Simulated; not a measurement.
# Sn3C2: a trial structure relaxed, part 2 of 2

The task: take a trial cell of Sn3C2 to zero force and stress.

DFT PBE, scalar-relativistic, plane waves, PAW. Earlier steps stand in the parts before.

### 4 Full relaxation

The end of the coarse run is made exact in the group found at a tolerance of 0.06 Å and reduced to its primitive cell.

The input, input.yaml:

```yaml
crystal:
  lattice:
    - [4.7166199488, 0.0, 0.0]
    - [0.0, 4.7166199488, 0.0]
    - [0.0, 0.0, 4.7166199488]
  atoms:
    - { symbol: Sn, position: [0.0, 0.5, 0.5] }
    - { symbol: Sn, position: [0.5, 0.0, 0.5] }
    - { symbol: Sn, position: [0.5, 0.5, 0.0] }
    - { symbol: C, position: [0.5, 0.5, 0.5] }
    - { symbol: C, position: [0.0, 0.0, 0.0] }
basis:
  ecutwfc: 420
kpoints:
  mp_grid: { grid: [8, 8, 8] }
hamiltonian:
  xc: pbe
scf:
  occupations: { method: gaussian, width: 0.1 }
output:
  forces: true
  stress: true
  eigenvalues: true
relax:
  adjacent_minimum: "off"
  f_tol: 0.01
  max_steps: 80
  cell: { stress_tol: 0.05 }
```

Started as:

```sh
$ dft run input.yaml --threads 1 --pin off --max-ram 2560MiB --backend cpu --events-out ev --progress --plain --runs-dir out
```

The program printed:

```text
Warning: RAYON_NUM_THREADS=1 ignored (pool sized by the plan → 1); use --threads N
Engine: dft, x86_64-unknown-linux-gnu
Pseudopotentials: kind: paw
Pseudopotential: Sn, paw, valence charge 14, recommended cutoff 420 eV (normal), Sn.paw
Pseudopotential: C, paw, valence charge 4, recommended cutoff 420 eV (normal), C.paw
Functional definition: PBE
  parameter kappa = 0.804
  parameter beta = 0.06672455060314922
  exchange = pbe_x(kappa = kappa, mu = beta*pi^2/3)
  correlation = pbe_c(beta = beta)
Crystal: 5 atoms, lattice volume = 104.928 Å³
Basis set: ecut = 420 eV, 2103 PW (Γ), exchange–correlation on 64×64×64 points (8 copies of the dense FFT grid, shifted against one another)
Bands: 30, of which v1, the nominal top of the filled ones, is band 25 counted from 1 (24 counted from 0)
Symmetry: 48 space group operations
Space group: Pm-3m (ITA 221), of the structure as read, at distance tolerance 4.7e-5 Å
k-points: 35 of 512
Non-local potential: Sn, projectors of the file, l = 0: 2, l = 1: 2, l = 2: 2, l = 3: 2
Non-local potential: C, projectors of the file, l = 0: 2, l = 1: 2, l = 2: 1
PAW form: soft (Blöchl's): semilocal exchange-correlation on the pseudo side does not see the compensation charge
PAW one-centre angular grid: Sn, 590 points (default); XC on 64 Gauss nodes
PAW one-centre angular grid: C, 110 points (default); XC on 64 Gauss nodes
Initial density: superposition of atomic densities (neutral atoms: chi_scale 0, normalization atom), corrected by the library's trained network
Initial wavefunctions: pseudopotential atomic-orbital guess
Functional: x = pbe(κ = 0.804, μ = 0.2195149727645171), c = pbe(β = 0.06672455060314922)
SCF iter   1: F=—  HF=-18565.205374 eV  |F-HF|=—  |Δ(HF+E_count)|=         —  Δρ=1.43e-2  dr2=5.90e-1  ethr=1.77e-3  ⟨swp⟩=6.7  Hψ=4598  notcnv=0
preconditioner: auto → Kerker (q_TF=auto, 2.411 Å⁻¹)  [metal: Δε(μ)=0.014 eV  Ē_g=16.705 eV  σ=0.100 eV  W_gap=0.08  n_scr=26 (ndim 8)  ℏωp=25.6 eV  f_vac=0.000  D(μ)=2.89/eV (n_scr^D=18)]
SCF iter   2: F=—  HF=-18565.134753 eV  |F-HF|=—  |Δ(HF+E_count)|=   7.06e-2  Δρ=6.23e-3  dr2=1.43e-1  ethr=1.18e-3  ⟨swp⟩=1.7  Hψ=1390  notcnv=0  defer=3
SCF iter   3: F=—  HF=-18565.113290 eV  |F-HF|=—  |Δ(HF+E_count)|=   2.15e-2  Δρ=1.91e-3  dr2=4.21e-3  ethr=2.86e-4  ⟨swp⟩=2.0  Hψ=1371  notcnv=0  defer=4
SCF iter   4: F=—  HF=-18565.112433 eV  |F-HF|=—  |Δ(HF+E_count)|=   8.58e-4  Δρ=6.85e-4  dr2=1.10e-3  ethr=8.43e-6  ⟨swp⟩=2.0  Hψ=1912  notcnv=0  defer=6
SCF iter   5: F=—  HF=-18565.112051 eV  |F-HF|=—  |Δ(HF+E_count)|=   3.82e-4  Δρ=3.06e-4  dr2=1.39e-4  ethr=2.19e-6  ⟨swp⟩=3.0  Hψ=1954  notcnv=0  defer=6
SCF iter   6: F=—  HF=-18565.112039 eV  |F-HF|=—  |Δ(HF+E_count)|=   1.13e-5  Δρ=1.45e-4  dr2=3.70e-5  ethr=2.79e-7  ⟨swp⟩=2.0  Hψ=1895  notcnv=0  defer=6
SCF iter   7: F=—  HF=-18565.112098 eV  |F-HF|=—  |Δ(HF+E_count)|=   5.89e-5  Δρ=2.68e-5  dr2=1.09e-6  ethr=7.41e-8  ⟨swp⟩=2.7  Hψ=1819  notcnv=0  defer=15
SCF iter   8: F=-18565.112098 eV  HF=-18565.112098 eV  |F-HF|=1.24e-8  |Δ(HF+E_count)|=   1.43e-7  Δρ=4.78e-6  dr2=3.07e-8  ethr=2.00e-10  ⟨swp⟩=6.4  Hψ=4824  notcnv=0
SCF 1 converged in 8 iterations: F = -18565.112098 eV  dr2 = 3.07e-8
relax step   1: F+E_penalty+E_count = -18565.11209814 eV  Δ(F+E_penalty+E_count) = +0.000e0 eV  max|allowed force component| = 5.151e-29 eV/Å  Δτ_max = 0.0000 Å  P = -2.231 GPa  Ω = 104.928 Å³  (8 SCF iters, dr2 threshold 1.00e-7 eV, accepted)
Crystal: 5 atoms, lattice volume = 99.331 Å³
Basis set: ecut = 420 eV, 1935 PW (Γ), exchange–correlation on 64×64×64 points (8 copies of the dense FFT grid, shifted against one another)
Initial density: handed on by an earlier stage of this run
Initial wavefunctions: those handed on with the density
iter 1 solved again at ethr=1.36e-4 eV; its pass at ethr=3.10e-3 eV (dr2=6.82e-2 eV) is discarded
SCF iter   1: F=—  HF=-18565.147184 eV  |F-HF|=—  |Δ(HF+E_count)|=         —  Δρ=6.10e-3  dr2=6.95e-2  ethr=1.36e-4  ⟨swp⟩=1.1  Hψ=5724  notcnv=0
preconditioner: auto → Kerker (q_TF=auto, 2.433 Å⁻¹)  [metal: Δε(μ)=0.041 eV  Ē_g=16.884 eV  σ=0.100 eV  W_gap=0.23  n_scr=26 (ndim 8)  ℏωp=26.3 eV  f_vac=0.000  D(μ)=2.74/eV (n_scr^D=18)]
SCF iter   2: F=—  HF=-18565.136224 eV  |F-HF|=—  |Δ(HF+E_count)|=   1.10e-2  Δρ=2.82e-3  dr2=1.71e-2  ethr=1.36e-4  ⟨swp⟩=2.0  Hψ=1122  notcnv=0
SCF iter   3: F=—  HF=-18565.132788 eV  |F-HF|=—  |Δ(HF+E_count)|=   3.44e-3  Δρ=4.39e-4  dr2=2.04e-4  ethr=3.41e-5  ⟨swp⟩=2.0  Hψ=1309  notcnv=0
SCF iter   4: F=—  HF=-18565.132803 eV  |F-HF|=—  |Δ(HF+E_count)|=   1.41e-5  Δρ=8.80e-5  dr2=1.46e-5  ethr=4.07e-7  ⟨swp⟩=2.0  Hψ=1386  notcnv=0
SCF iter   5: F=—  HF=-18565.132799 eV  |F-HF|=—  |Δ(HF+E_count)|=   3.35e-6  Δρ=3.25e-5  dr2=1.66e-6  ethr=2.92e-8  ⟨swp⟩=3.0  Hψ=2019  notcnv=0
SCF iter   6: F=-18565.132799 eV  HF=-18565.132799 eV  |F-HF|=8.41e-8  |Δ(HF+E_count)|=   1.14e-7  Δρ=1.04e-5  dr2=1.86e-7  ethr=1.00e-9  ⟨swp⟩=7.1  Hψ=4551  notcnv=0
SCF 2 converged in 6 iterations: F = -18565.132799 eV  dr2 = 1.86e-7
relax step   2: F+E_penalty+E_count = -18565.13279901 eV  Δ(F+E_penalty+E_count) = -2.070e-2 eV  max|allowed force component| = 2.880e-29 eV/Å  Δτ_max = 0.0000 Å  P = +1.517 GPa  Ω = 99.331 Å³  energy of the carried Pulay correction = +4.647e-3 eV  (6 SCF iters, dr2 threshold 5.00e-7 eV, accepted)
Crystal: 5 atoms, lattice volume = 101.523 Å³
iter 1 solved again at ethr=2.51e-5 eV; its pass at ethr=3.10e-3 eV (dr2=1.26e-2 eV) is discarded
SCF iter   1: F=—  HF=-18565.142999 eV  |F-HF|=—  |Δ(HF+E_count)|=         —  Δρ=2.56e-3  dr2=1.27e-2  ethr=2.51e-5  ⟨swp⟩=1.0  Hψ=5811  notcnv=0
preconditioner: auto → Kerker (q_TF=auto, 2.425 Å⁻¹)  [metal: Δε(μ)=0.049 eV  Ē_g=16.856 eV  σ=0.100 eV  W_gap=0.27  n_scr=26 (ndim 8)  ℏωp=26.1 eV  f_vac=0.000  D(μ)=2.63/eV (n_scr^D=18)]
SCF iter   2: F=—  HF=-18565.140959 eV  |F-HF|=—  |Δ(HF+E_count)|=   2.04e-3  Δρ=1.15e-3  dr2=2.99e-3  ethr=2.51e-5  ⟨swp⟩=1.9  Hψ=1117  notcnv=0
SCF iter   3: F=—  HF=-18565.140364 eV  |F-HF|=—  |Δ(HF+E_count)|=   5.95e-4  Δρ=1.98e-4  dr2=3.55e-5  ethr=5.99e-6  ⟨swp⟩=2.0  Hψ=1310  notcnv=0
SCF iter   4: F=—  HF=-18565.140410 eV  |F-HF|=—  |Δ(HF+E_count)|=   4.61e-5  Δρ=4.54e-5  dr2=4.88e-6  ethr=7.10e-8  ⟨swp⟩=2.0  Hψ=1393  notcnv=0
iter 5 did not close the SCF: its close was put off for the readings that it lacked (scf_convergence_deferred on its scf_iter line)
SCF iter   5: F=-18565.140408 eV  HF=-18565.140409 eV  |F-HF|=1.88e-7  |Δ(HF+E_count)|=   1.01e-6  Δρ=1.48e-5  dr2=4.18e-7  ethr=9.75e-9  ⟨swp⟩=2.9  Hψ=2027  notcnv=0
SCF iter   6: F=-18565.140409 eV  HF=-18565.140409 eV  |F-HF|=3.50e-8  |Δ(HF+E_count)|=   2.36e-8  Δρ=6.06e-6  dr2=6.11e-8  ethr=8.37e-10  ⟨swp⟩=3.5  Hψ=3915  notcnv=0
SCF 3 converged in 6 iterations: F = -18565.140409 eV  dr2 = 6.11e-8
relax step   3: F+E_penalty+E_count = -18565.14040858 eV  Δ(F+E_penalty+E_count) = -7.610e-3 eV  max|allowed force component| = 1.453e-29 eV/Å  Δτ_max = 0.0000 Å  P = -0.099 GPa  Ω = 101.523 Å³  energy of the carried Pulay correction = +2.797e-3 eV  (6 SCF iters, dr2 threshold 5.00e-7 eV, accepted)
Crystal: 5 atoms, lattice volume = 101.386 Å³
iter 1 solved again at ethr=8.16e-8 eV; its pass at ethr=3.10e-3 eV (dr2=4.08e-5 eV) is discarded
SCF iter   1: F=—  HF=-18565.140520 eV  |F-HF|=—  |Δ(HF+E_count)|=         —  Δρ=1.61e-4  dr2=4.97e-5  ethr=8.16e-8  ⟨swp⟩=2.0  Hψ=5493  notcnv=0
preconditioner: auto → Kerker (q_TF=auto, 2.425 Å⁻¹)  [metal: Δε(μ)=0.045 eV  Ē_g=16.847 eV  σ=0.100 eV  W_gap=0.25  n_scr=26 (ndim 8)  ℏωp=26.1 eV  f_vac=0.000  D(μ)=2.70/eV (n_scr^D=18)]
SCF iter   2: F=—  HF=-18565.140570 eV  |F-HF|=—  |Δ(HF+E_count)|=   5.06e-5  Δρ=7.24e-5  dr2=1.16e-5  ethr=8.16e-8  ⟨swp⟩=1.9  Hψ=1155  notcnv=0
SCF iter   3: F=—  HF=-18565.140567 eV  |F-HF|=—  |Δ(HF+E_count)|=   2.88e-6  Δρ=1.18e-5  dr2=1.28e-7  ethr=2.31e-8  ⟨swp⟩=2.0  Hψ=1310  notcnv=0
iter 4 did not close the SCF: its close was put off for the readings that it lacked (scf_convergence_deferred on its scf_iter line)
SCF iter   4: F=-18565.140567 eV  HF=-18565.140567 eV  |F-HF|=7.52e-9  |Δ(HF+E_count)|=   1.91e-8  Δρ=2.16e-6  dr2=9.96e-9  ethr=2.57e-10  ⟨swp⟩=2.0  Hψ=1390  notcnv=0
iter 5 did not close the SCF: its close was put off for the readings that it lacked (scf_convergence_deferred on its scf_iter line)
SCF iter   5: F=-18565.140567 eV  HF=-18565.140567 eV  |F-HF|=2.76e-10  |Δ(HF+E_count)|=   2.26e-9  Δρ=7.15e-7  dr2=8.32e-10  ethr=1.99e-11  ⟨swp⟩=3.0  Hψ=2032  notcnv=0
SCF iter   6: F=-18565.140567 eV  HF=-18565.140567 eV  |F-HF|=4.37e-11  |Δ(HF+E_count)|=  1.46e-11  Δρ=2.44e-7  dr2=9.28e-11  ethr=1.66e-12  ⟨swp⟩=2.1  Hψ=2765  notcnv=0
SCF 4 converged in 6 iterations: F = -18565.140567 eV  dr2 = 9.28e-11
relax step   4: F+E_penalty+E_count = -18565.14056747 eV  Δ(F+E_penalty+E_count) = -1.589e-4 eV  max|allowed force component| = 7.126e-30 eV/Å  Δτ_max = 0.0000 Å  P = -0.004 GPa  Ω = 101.386 Å³  energy of the carried Pulay correction = +2.912e-3 eV  (6 SCF iters, dr2 threshold 2.46e-8 eV, accepted)
Initial wavefunctions: pseudopotential atomic-orbital guess (no wavefunctions were taken with the density)
iter 1 solved again at ethr=4.73e-7 eV; its pass at ethr=3.10e-3 eV (dr2=2.37e-4 eV) is discarded
SCF iter   1: F=—  HF=-18565.137863 eV  |F-HF|=—  |Δ(HF+E_count)|=         —  Δρ=7.22e-5  dr2=1.18e-6  ethr=4.73e-7  ⟨swp⟩=3.0  Hψ=7018  notcnv=0
preconditioner: auto → Kerker (q_TF=auto, 2.425 Å⁻¹)  [metal: Δε(μ)=0.045 eV  Ē_g=16.848 eV  σ=0.100 eV  W_gap=0.25  n_scr=26 (ndim 8)  ℏωp=26.1 eV  f_vac=0.000  D(μ)=2.69/eV (n_scr^D=18)]
SCF iter   2: F=—  HF=-18565.137921 eV  |F-HF|=—  |Δ(HF+E_count)|=   5.76e-5  Δρ=3.77e-5  dr2=2.16e-7  ethr=2.37e-9  ⟨swp⟩=2.6  Hψ=2030  notcnv=0
SCF iter   3: F=—  HF=-18565.137922 eV  |F-HF|=—  |Δ(HF+E_count)|=   8.62e-7  Δρ=6.78e-6  dr2=1.38e-8  ethr=4.31e-10  ⟨swp⟩=2.3  Hψ=1622  notcnv=0
SCF iter   4: F=—  HF=-18565.137922 eV  |F-HF|=—  |Δ(HF+E_count)|=   2.50e-8  Δρ=6.45e-7  dr2=4.16e-10  ethr=2.76e-11  ⟨swp⟩=2.2  Hψ=1631  notcnv=0
iter 5 did not close the SCF: its close was put off for the readings that it lacked (scf_convergence_deferred on its scf_iter line)
SCF iter   5: F=-18565.137922 eV  HF=-18565.137922 eV  |F-HF|=3.64e-11  |Δ(HF+E_count)|=  1.46e-10  Δρ=1.77e-7  dr2=4.51e-11  ethr=1.00e-12  ⟨swp⟩=2.7  Hψ=1987  notcnv=0
SCF iter   6: F=-18565.137922 eV  HF=-18565.137922 eV  |F-HF|=7.28e-12  |Δ(HF+E_count)|=  2.18e-11  Δρ=6.63e-8  dr2=6.28e-12  ethr=1.00e-12  ⟨swp⟩=3.4  Hψ=3508  notcnv=0
SCF 5 converged in 6 iterations: F = -18565.137922 eV  dr2 = 6.28e-12
relax step   5: F+E_penalty+E_count = -18565.13792171 eV  Δ(F+E_penalty+E_count) = +2.646e-3 eV  max|allowed force component| = 8.993e-30 eV/Å  Δτ_max = 0.0000 Å  P = -0.027 GPa  Ω = 101.386 Å³  stress off target by 2.66e-2 GPa  SCF on the basis re-selected at this cell (its energy is not comparable with the rows above)  (6 SCF iters)
basis re-selected at this cell: Δ(F+E_penalty+E_count) = +2.646e-3 eV, ΔP = -0.023 GPa vs the last step (what re-selecting the basis moved, of the pressure what is left beyond the Pulay correction that the steps carried, after the strain that the cell walked since its last selection, with what the two solves' SCF thresholds leave and, on support functions, any second-order correction that the steps lacked; it is no measure of the basis error at this ecutwfc). This SCF's stress stands 2.66e-2 GPa from its target on what of the cell is left free (relax.cell.stress_tol is 5.00e-2 GPa) and its largest allowed force component is 8.99e-30 eV/Å (relax.f_tol is 1.00e-2 eV/Å): within both
SCF converged after 6 iterations
Free energy (F): -18565.137922 eV
Harris-Foulkes:  -18565.137922 eV  (|F-HF|=7.28e-12)
Internal energy: -18565.124472 eV  (E = F + TS)
E sigma→0 (E₀):  -18565.131197 eV
Entropy (-TS):   -0.013449 eV (-2.690 meV/atom)
Fermi energy:    9.690767 eV
--- Per-component energies (eV) ---
  E_band       = -269.322616
  E_kinetic    = 715.769801
  E_local      = -2994.191660  (includes V_loc(G=0)·N_el)
  E_nonlocal   = -40.744783
  E_hartree    = 1761.286095
  E_xc         = -1238.834780
  E_vxc        = -400.297648  (∫ρ·V_xc dr)
  E_paw        = -12602.868384  (= ΣΔE_a)
  E_vpaw       = -1072.430635  (= ΣTr[D̂ρ^β])
  E_aug_tail   = 0.000004  (compensation charges beyond the density's cutoff)
  E_ewald      = -4165.540766
  E_smearing   = -0.013449  (= −TS)
  E_closure    = 0.000000  (closes the sum)
  Σ components = -18565.137922   (vs F -18565.137922, Δ=0.00e0)
--- Forces (eV/Å), atoms counted from 1 ---
  atom   1  Sn     0.00000000     0.00000000     0.00000000
  atom   2  Sn     0.00000000    -0.00000000     0.00000000
  atom   3  Sn     0.00000000     0.00000000     0.00000000
  atom   4  C      0.00000000    -0.00000000     0.00000000
  atom   5  C     -0.00000000    -0.00000000    -0.00000000
  max |Σ_I F_I| component: 3.92e-29 eV/Å
--- Stress (GPa, compression-positive) ---
       -0.026611       0.000000      -0.000000
       -0.000000      -0.026611       0.000000
       -0.000000       0.000000      -0.026611
  P = ⅓ Tr σ = -0.0266 GPa (-0.266 kbar)
--- Band table (eV; the first three rows and the last of 35) ---
  k-point 0: bands = ["-12.2546", "-12.0952", "-12.0952", "-12.0952", "-12.0122", "-12.0122", "-11.9291", "-11.9291", "-11.9291", "-11.8953", "-11.8953", "-11.8608", "-11.8093", "-11.8093", "-11.8093", "-3.6460", "1.1915", "4.0900", "4.0900", "4.0900", "5.0176", "5.0176", "5.8701", "8.9118", "8.9118", "8.9118", "12.5371", "12.5371", "12.5371", "13.6086"]
  k-point 1: bands = ["-12.2416", "-12.0939", "-12.0854", "-12.0854", "-12.0116", "-12.0069", "-11.9304", "-11.9294", "-11.9294", "-11.9049", "-11.8951", "-11.8656", "-11.8207", "-11.8207", "-11.8093", "-3.5890", "1.0744", "3.2883", "4.1561", "4.1561", "5.0605", "5.4777", "6.3986", "8.8726", "8.8726", "9.1524", "12.0721", "12.2535", "12.2535", "13.3993"]
  k-point 2: bands = ["-12.2066", "-12.0907", "-12.0573", "-12.0573", "-12.0100", "-11.9924", "-11.9336", "-11.9319", "-11.9305", "-11.9305", "-11.8948", "-11.8789", "-11.8523", "-11.8523", "-11.8093", "-3.4345", "0.6620", "2.7012", "4.3295", "4.3295", "5.0954", "5.1713", "8.1511", "8.7254", "8.7254", "9.7089", "11.2451", "11.8571", "11.8571", "12.8938"]
  k-point 34: bands = ["-12.0767", "-12.0767", "-12.0767", "-12.0247", "-12.0247", "-12.0247", "-12.0067", "-11.9111", "-11.9111", "-11.9111", "-11.9085", "-11.9085", "-11.8419", "-11.8419", "-11.8419", "-2.5063", "1.4052", "1.7743", "1.7743", "1.7743", "5.8182", "5.8182", "5.8182", "11.3829", "11.3829", "11.3829", "12.0444", "12.0444", "12.0444", "13.1434"]
--- Relaxed structure (4 steps of the walk, 4 accepted, 1 SCFs on fresh bases) ---
  F+E_penalty+E_count = -18565.13792171 eV   max|allowed force component| = 8.993e-30 eV/Å   (the final SCF, on the basis selected at the relaxed cell)
  cell:  # Å, volume = 101.3857 Å³
    - [4.66293014684794, 3.0493890786131232e-33, 8.9876730738071e-34]
    - [3.0493890786131232e-33, 4.66293014684794, -2.5679065925163143e-34]
    - [8.9876730738071e-34, -2.5679065925163143e-34, 4.66293014684794]
  atoms:
    - { symbol: Sn, position: [-4.202379930153282e-35, 0.5, 0.5] }
    - { symbol: Sn, position: [0.5, 8.67697880315129e-36, 0.5] }
    - { symbol: Sn, position: [0.5, 0.5, -2.8923262676840523e-36] }
    - { symbol: C, position: [0.5, 0.5, 0.5] }
    - { symbol: C, position: [1.5822726052588138e-35, 1.701368392448592e-37, 1.3610947141755072e-36] }
```

Run time: 66 s. Hardware: 1 thread of AMD EPYC (Zen 3), shared host; peak memory 0.42 GiB.

Step by step:

| step | energy from step 1 (eV/cell) | largest force component (eV/Å) | pressure (GPa) | volume (Å³) |
| --- | --- | --- | --- | --- |
| 1 | 0.0000 | 0.0000 | -2.23 | 104.93 |
| 2 | -0.0207 | 0.0000 | 1.52 | 99.33 |
| 3 | -0.0283 | 0.0000 | -0.10 | 101.52 |
| 4 | -0.0285 | 0.0000 | 0.00 | 101.39 |
| 5 | -0.0258 | 0.0000 | -0.03 | 101.39 |

Step 1 is the start. Step 5 repeats the geometry before it on a plane-wave basis chosen anew for that cell, so its energy need not be comparable with the rows above.

|  | before | after | change |
| --- | --- | --- | --- |
| a (Å) | 4.717 | 4.663 | -1.1 % |
| b (Å) | 4.717 | 4.663 | -1.1 % |
| c (Å) | 4.717 | 4.663 | -1.1 % |
| volume (Å³/atom) | 20.99 | 20.28 | -3.4 % |
| shortest distance (Å) | 2.358 | 2.331 | -1.1 % |
| space group (0.01 Å) | Pm-3m | Pm-3m | same |

Forces and stress were held to the start's 48 operations: a distortion of lower symmetry was not tested.

### 5 Results

The summary covers parts 1 to 2. Changes of volume or cell count from the first structure of part 1.

| quantity | value |
| --- | --- |
| symmetry at the end (tolerance 0.05 Å) | space group Pm-3m (No. 221) |
| conventional cell | a = 4.663 Å, b = 4.663 Å, c = 4.663 Å, α = 90.00°, β = 90.00°, γ = 90.00° |
| volume | 20.28 Å³/atom |
| energy over the elements, grey Sn | +1.88 eV/atom |
| gap on the mesh | none (metal) |

What this shows: The space group Pm-3m (No. 221) is kept, and the volume per atom shrinks by 9.0 % from the first guess. With a positive formation energy it can't be a ground state. No finished test with a distortion of lower symmetry is shown, so the end may be a saddle point.
